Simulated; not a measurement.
**C6NS radical: geometry at several levels**

Wanted for C6NS radical: geometry at several levels. Spin multiplicity 2.

Method: the levels named in each step.

## 1. The starting structure

Bond lengths: N1–C2 1.158 Å, C2–C3 1.338 Å, C3–C4 1.241 Å, C4–C5 1.302 Å, C5–C6 1.263 Å, C6–C7 1.278 Å, C7–S8 1.562 Å. Angles: N1–C2–C3 180.0°, C2–C3–C4 180.0°, C3–C4–C5 180.0°, C4–C5–C6 180.0°, C5–C6–C7 180.0°, C6–C7–S8 180.0°.

As a file:

```xyz
8

N     0.0000    0.0000   -4.4318
C     0.0000    0.0000   -3.2734
C     0.0000    0.0000   -1.9354
C     0.0000    0.0000   -0.6943
C     0.0000    0.0000    0.6072
C     0.0000    0.0000    1.8701
C     0.0000    0.0000    3.1476
S     0.0000    0.0000    4.7101
```

## 2. A rough first relaxation, PBE-D4/def2-SVP

This run stands in another session on the same molecule. It ended at:

```xyz
8

N     0.0000    0.0000   -4.5049
C     0.0000    0.0000   -3.3160
C     0.0000    0.0000   -1.9649
C     0.0000    0.0000   -0.7021
C     0.0000    0.0000    0.6158
C     0.0000    0.0000    1.8982
C     0.0000    0.0000    3.2004
S     0.0000    0.0000    4.7734
```

## 3. Relaxation, r2SCAN-D4/def2-TZVPP

File input.yaml:

```yaml
crystal:
  periodic: [false, false, false]
  atoms:
    - { symbol: "N", position_ang: [0.0, 0.0, -4.50485095] }
    - { symbol: C, position_ang: [0.0, 0.0, -3.31599205] }
    - { symbol: C, position_ang: [0.0, 0.0, -1.96488692] }
    - { symbol: C, position_ang: [0.0, 0.0, -0.70207443] }
    - { symbol: C, position_ang: [0.0, 0.0, 0.61581377] }
    - { symbol: C, position_ang: [0.0, 0.0, 1.89820456] }
    - { symbol: C, position_ang: [0.0, 0.0, 3.20041648] }
    - { symbol: S, position_ang: [0.0, 0.0, 4.77335954] }
magnetization:
  spin_polarized: true
  initial_magnetization: 1
basis:
  gaussian: { orbitals: def2-TZVPP }
hamiltonian:
  xc: r2scan
  dispersion: d4
relax:
  f_tol: 0.002
  max_steps: 150
```

Run with:

```console
$ dft run input.yaml --threads 4 --pin off --max-ram 10240MiB --backend cpu --events-out ev --progress --plain --runs-dir out
```

The log of the run (excerpt; [...] marks lines left out):

```text
Warning: RAYON_NUM_THREADS=4 ignored (pool sized by the plan → 4); use --threads N
[...]
Functional definition: r2SCAN
[...]
1519 factors; their error is unknown
[...]
mean field -18539.93373711 eV, -681.3299980205 hartree, gradient 2.1e-5 eV, S^2 0.781313; 3 other end points of the search recorded, 0 dependent functions left out
[...]
reference -18539.93375123 eV, -681.3299985392 hartree; 30, 29 occupied and 229, 230 virtual orbitals, 1519 factors
relax step   1: F+E_penalty+E_count = -18539.98704515 eV  Δ(F+E_penalty+E_count) = +0.000e0 eV  max|allowed force component| = 1.758e0 eV/Å  Δτ_max = 0.0000 Å  (160 SCF iters, accepted)
[...]
relax step   5: F+E_penalty+E_count = -18540.06913631 eV  Δ(F+E_penalty+E_count) = -2.042e-5 eV  max|allowed force component| = 2.158e-3 eV/Å  Δτ_max = 0.0004 Å  (71 SCF iters, accepted)
[...]
relax step   6: F+E_penalty+E_count = -18540.06913636 eV  Δ(F+E_penalty+E_count) = -5.626e-8 eV  max|allowed force component| = 2.288e-4 eV/Å  Δτ_max = 0.0000 Å  (73 SCF iters, accepted)
1519 factors; their error is unknown
[...]
mean field -18540.01521725 eV, -681.3329923602 hartree, gradient 2.3e-5 eV, S^2 0.775929; 4 other end points of the search recorded, 0 dependent functions left out
[...]
reference -18540.01523129 eV, -681.3329928763 hartree; 30, 29 occupied and 229, 230 virtual orbitals, 1519 factors
Total energy: -18540.06915040 eV, -681.3349743671 hartree
Atom 0 at     0.000000    -0.000000    -4.444936 Å, force     0.000000    -0.000000    -0.000045 eV/Å
Atom 1 at     0.000000    -0.000000    -3.273651 Å, force    -0.000000     0.000000    -0.000079 eV/Å
Atom 2 at    -0.000000    -0.000000    -1.936369 Å, force     0.000000    -0.000000     0.000058 eV/Å
Atom 3 at    -0.000000     0.000000    -0.694098 Å, force     0.000000     0.000000     0.000229 eV/Å
Atom 4 at    -0.000000     0.000000     0.608843 Å, force    -0.000000     0.000000    -0.000140 eV/Å
Atom 5 at    -0.000000     0.000000     1.871144 Å, force     0.000000     0.000000     0.000051 eV/Å
Atom 6 at    -0.000000    -0.000000     3.157671 Å, force     0.000000     0.000000    -0.000073 eV/Å
Atom 7 at     0.000000    -0.000000     4.711386 Å, force    -0.000000    -0.000000    -0.000000 eV/Å
Dipole moment:    -0.000000     0.000000     0.820360 e Å
```

Run time: 2.6 min. Hardware: 4 threads of Arm Neoverse N1, shared host; peak memory 0.86 GiB.

The steps of the relaxation:

| step | E - E(step 1) (eV) | largest force component (eV/Å) |
| --- | --- | --- |
| 1 | 0.0000 | 1.7581 |
| 2 | -0.0791 | 0.4493 |
| 3 | -0.0820 | 0.1445 |
| 4 | -0.0821 | 0.0615 |
| 5 | -0.0821 | 0.0022 |
| 6 | -0.0821 | 0.0002 |

Step 1 is the start.

Before: Bond lengths: N1–C2 1.189 Å, C2–C3 1.351 Å, C3–C4 1.263 Å, C4–C5 1.318 Å, C5–C6 1.282 Å, C6–C7 1.302 Å, C7–S8 1.573 Å. Angles: N1–C2–C3 180.0°, C2–C3–C4 180.0°, C3–C4–C5 180.0°, C4–C5–C6 180.0°, C5–C6–C7 180.0°, C6–C7–S8 180.0°.

After: Bond lengths: N1–C2 1.171 Å, C2–C3 1.337 Å, C3–C4 1.242 Å, C4–C5 1.303 Å, C5–C6 1.262 Å, C6–C7 1.287 Å, C7–S8 1.554 Å. Angles: N1–C2–C3 180.0°, C2–C3–C4 180.0°, C3–C4–C5 180.0°, C4–C5–C6 180.0°, C5–C6–C7 180.0°, C6–C7–S8 180.0°.

## 4. Relaxation, B3LYP-D4/def2-TZVPP

Changes to input.yaml since step 3:

```diff
@@ -17,3 +17,3 @@
 hamiltonian:
-  xc: r2scan
+  xc: { name: B3LYP }
   dispersion: d4
```

Run with:

```console
$ dft run input.yaml --threads 4 --pin off --max-ram 10240MiB --backend cpu --events-out ev --progress --plain --runs-dir out
```

The log of the run (excerpt; [...] marks lines left out):

```text
Warning: RAYON_NUM_THREADS=4 ignored (pool sized by the plan → 4); use --threads N
[...]
Functional definition: B3LYP
[...]
1531 factors; their error is unknown
[...]
mean field -18545.35800298 eV, -681.5293361144 hartree, gradient 2.1e-5 eV, S^2 0.781904; 4 other end points of the search recorded, 0 dependent functions left out
[...]
reference -18545.35830247 eV, -681.5293471204 hartree; 30, 29 occupied and 229, 230 virtual orbitals, 1531 factors
relax step   1: F+E_penalty+E_count = -18545.69040149 eV  Δ(F+E_penalty+E_count) = +0.000e0 eV  max|allowed force component| = 2.447e0 eV/Å  Δτ_max = 0.0000 Å  (166 SCF iters, accepted)
[...]
relax step   4: F+E_penalty+E_count = -18545.80206182 eV  Δ(F+E_penalty+E_count) = -4.026e-4 eV  max|allowed force component| = 1.055e-2 eV/Å  Δτ_max = 0.0024 Å  (61 SCF iters, accepted)
[...]
reference -18545.46546726 eV, -681.5332853537 hartree; 30, 29 occupied and 229, 230 virtual orbitals, 1531 factors
Total energy: -18545.80235960 eV, -681.5456659191 hartree
Atom 0 at     0.000000    -0.000000    -4.442166 Å, force    -0.000000     0.000000     0.000389 eV/Å
Atom 1 at     0.000000     0.000000    -3.278733 Å, force     0.000000    -0.000000     0.000214 eV/Å
Atom 2 at    -0.000000     0.000000    -1.931535 Å, force    -0.000000     0.000000    -0.001085 eV/Å
Atom 3 at    -0.000000     0.000000    -0.698314 Å, force     0.000000     0.000000     0.000147 eV/Å
Atom 4 at    -0.000000     0.000000     0.613005 Å, force    -0.000000     0.000000     0.000689 eV/Å
Atom 5 at    -0.000000     0.000000     1.868945 Å, force     0.000000    -0.000000    -0.001039 eV/Å
Atom 6 at    -0.000000    -0.000000     3.158277 Å, force    -0.000000     0.000000     0.000444 eV/Å
Atom 7 at     0.000000    -0.000000     4.710511 Å, force     0.000000    -0.000000     0.000241 eV/Å
Dipole moment:     0.000000    -0.000000     0.860424 e Å
```

It took 2.1 min on 4 threads of Arm Neoverse N1, shared host; peak memory 0.95 GiB.

Step by step:

```csv
step,E - E(step 1) (eV),largest force component (eV/Å)
1,0.0000,2.4470
2,-0.1065,0.4819
3,-0.1113,0.2192
4,-0.1117,0.0105
5,-0.1117,0.0011
```

Step 1 is the start.

Before: Bond lengths: N1–C2 1.189 Å, C2–C3 1.351 Å, C3–C4 1.263 Å, C4–C5 1.318 Å, C5–C6 1.282 Å, C6–C7 1.302 Å, C7–S8 1.573 Å. Angles: N1–C2–C3 180.0°, C2–C3–C4 180.0°, C3–C4–C5 180.0°, C4–C5–C6 180.0°, C5–C6–C7 180.0°, C6–C7–S8 180.0°.

After: Bond lengths: N1–C2 1.163 Å, C2–C3 1.347 Å, C3–C4 1.233 Å, C4–C5 1.311 Å, C5–C6 1.256 Å, C6–C7 1.289 Å, C7–S8 1.552 Å. Angles: N1–C2–C3 180.0°, C2–C3–C4 180.0°, C3–C4–C5 180.0°, C4–C5–C6 180.0°, C5–C6–C7 180.0°, C6–C7–S8 180.0°.

## 5. Geometries side by side

```tsv
level	N1–C2 (Å)	C2–C3 (Å)	C3–C4 (Å)	rotational constants (MHz)	dipole (D)	CPU time
r2SCAN-D4/def2-TZVPP	1.1713	1.3373	1.2423	397.83	3.94	9.9 min
B3LYP-D4/def2-TZVPP	1.1634	1.3472	1.2332	397.94	4.13	7.9 min
```

Constants are for the commonest isotopes at the equilibrium geometry; times are CPU times of the relaxations.

## 6. Summary of results

| quantity | value |
| --- | --- |
| N1–C2 at B3LYP-D4/def2-TZVPP | 1.163 Å |
| C2–C3 at B3LYP-D4/def2-TZVPP | 1.347 Å |
| C3–C4 at B3LYP-D4/def2-TZVPP | 1.233 Å |

The N1–C2 distance spreads over 0.008 Å, from B3LYP-D4/def2-TZVPP (shortest) to r2SCAN-D4/def2-TZVPP.
